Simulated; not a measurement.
# LaCl: stress in a strained cell

LaCl is deformed so: zz strain of -2 %. What stress and forces result, by LAPW, PAW and all-electron datasets made for the crystal?

Method: DFT PBEsol, scalar-relativistic.

## (1) The structure to begin with

The structure is trigonal, space group R-3m (No. 166). The conventional cell has a = 4.103 Å, b = 4.103 Å, c = 27.596 Å, α = 90.00°, β = 90.00°, γ = 120.00°. La (site symmetry 3m) has 3 Cl at 2.91 Å in its first shell of neighbours. Around Cl (site symmetry 3m) lie 3 La at 2.91 Å.

Structure file:

```
La Cl
1.0
     2.05130    1.18432    9.19867
    -2.05130    1.18432    9.19867
     0.00000   -2.36864    9.19867
La Cl
2 2
Direct
  0.22101 0.22101 0.22101
  0.77899 0.77899 0.77899
  0.38430 0.38430 0.38430
  0.61570 0.61570 0.61570
```

Atoms are numbered in the order of the input: La1, La2, Cl3, Cl4.

## (2) After the deformation

Space group R-3m before, R-3m after.

## (3) Full-potential LAPW

input.yaml

```yaml
crystal:
  lattice:
    - [2.0513009047, 1.1843191295, 9.0146966]
    - [-2.0513009047, 1.1843191295, 9.0146966]
    - [0.0, -2.368638259, 9.0146966]
  atoms:
    - { symbol: La, position: [0.22101, 0.22101, 0.22101] }
    - { symbol: La, position: [0.77899, 0.77899, 0.77899] }
    - { symbol: Cl, position: [0.3843, 0.3843, 0.3843] }
    - { symbol: Cl, position: [0.6157, 0.6157, 0.6157] }
kpoints:
  mp_grid: { grid: [8, 8, 8] }
  band_path:
    path:
      - [0.0, 0.0, 0.0]
      - [0.5, 0.5, 0.5]
      - [0.8218268132, 0.1781731868, 0.5]
      - [0.5, -0.1781731868, 0.1781731868]
      - [0.5, 0.0, 0.0]
      - [0.0, 0.0, 0.0]
      - [0.3390865934, -0.3390865934, 0.0]
      - [0.6609134066, 0.0, 0.3390865934]
      - [0.5, 0.0, 0.5]
    npoints: 5
scf:
  occupations: { method: fermi_dirac, width: 0.03 }
hamiltonian:
  xc: pbesol
  pseudopotentials: { kind: all_electron, lapw: { basis_error: 0.0005 } }
output:
  forces: true
  stress: true
  eigenvalues: true
```

Run with:

```console
$ dft run input.yaml --threads 1 --pin off --max-ram 4096MiB --backend cpu --events-out ev --progress --plain --runs-dir out
```

## (4) Frozen-core PAW

input.yaml

```yaml
crystal:
  lattice:
    - [2.0513009047, 1.1843191295, 9.0146966]
    - [-2.0513009047, 1.1843191295, 9.0146966]
    - [0.0, -2.368638259, 9.0146966]
  atoms:
    - { symbol: La, position: [0.22101, 0.22101, 0.22101] }
    - { symbol: La, position: [0.77899, 0.77899, 0.77899] }
    - { symbol: Cl, position: [0.3843, 0.3843, 0.3843] }
    - { symbol: Cl, position: [0.6157, 0.6157, 0.6157] }
kpoints:
  mp_grid: { grid: [8, 8, 8] }
scf:
  occupations: { method: fermi_dirac, width: 0.03 }
hamiltonian:
  xc: pbesol
  pseudopotentials: { kind: paw }
output:
  forces: true
  stress: true
  eigenvalues: true
  efg: { contact_densities: true }
```

## (5) All-electron PAW on datasets made for the crystal

Edit input.yaml of step 4 so:

```diff
@@ -16,3 +16,3 @@
   xc: pbesol
-  pseudopotentials: { kind: paw }
+  pseudopotentials: { kind: all_electron, datasets: crystal }
 output:
```

(Steps that only read results are left out.)

**Question.** What will these runs give? Wanted: pressure; largest shear or deviatoric stress.

The runs gave:

| quantity | value |
| --- | --- |
| pressure | LAPW -1.12, PAW -1.14, crystal datasets -1.12 GPa |
| largest shear or deviatoric stress (LAPW) | 0.82 GPa |

The largest part of the stress beyond the pressure is 0.82 GPa in size, in the zz component; the atoms are carried along and not relaxed. No run of the undeformed cell stands beside it, so pressure and stress hold what the given cell had before the change, as far as its symmetry allows. PAW: stress within 0.02 GPa of LAPW, forces within 4 meV/Å. Crystal datasets: stress within 0.01 GPa of LAPW, forces within 1 meV/Å. Spin-orbit coupling is left out, though the cell holds La; in elements this heavy it can shift bands and gaps by tenths of an eV.

Timing: 3 timed runs behind this (inputs of 4 atoms) needed 15 to 94 s of wall time each, on one thread of Arm Neoverse V2. The hosts were shared with other jobs. The program was a development build.
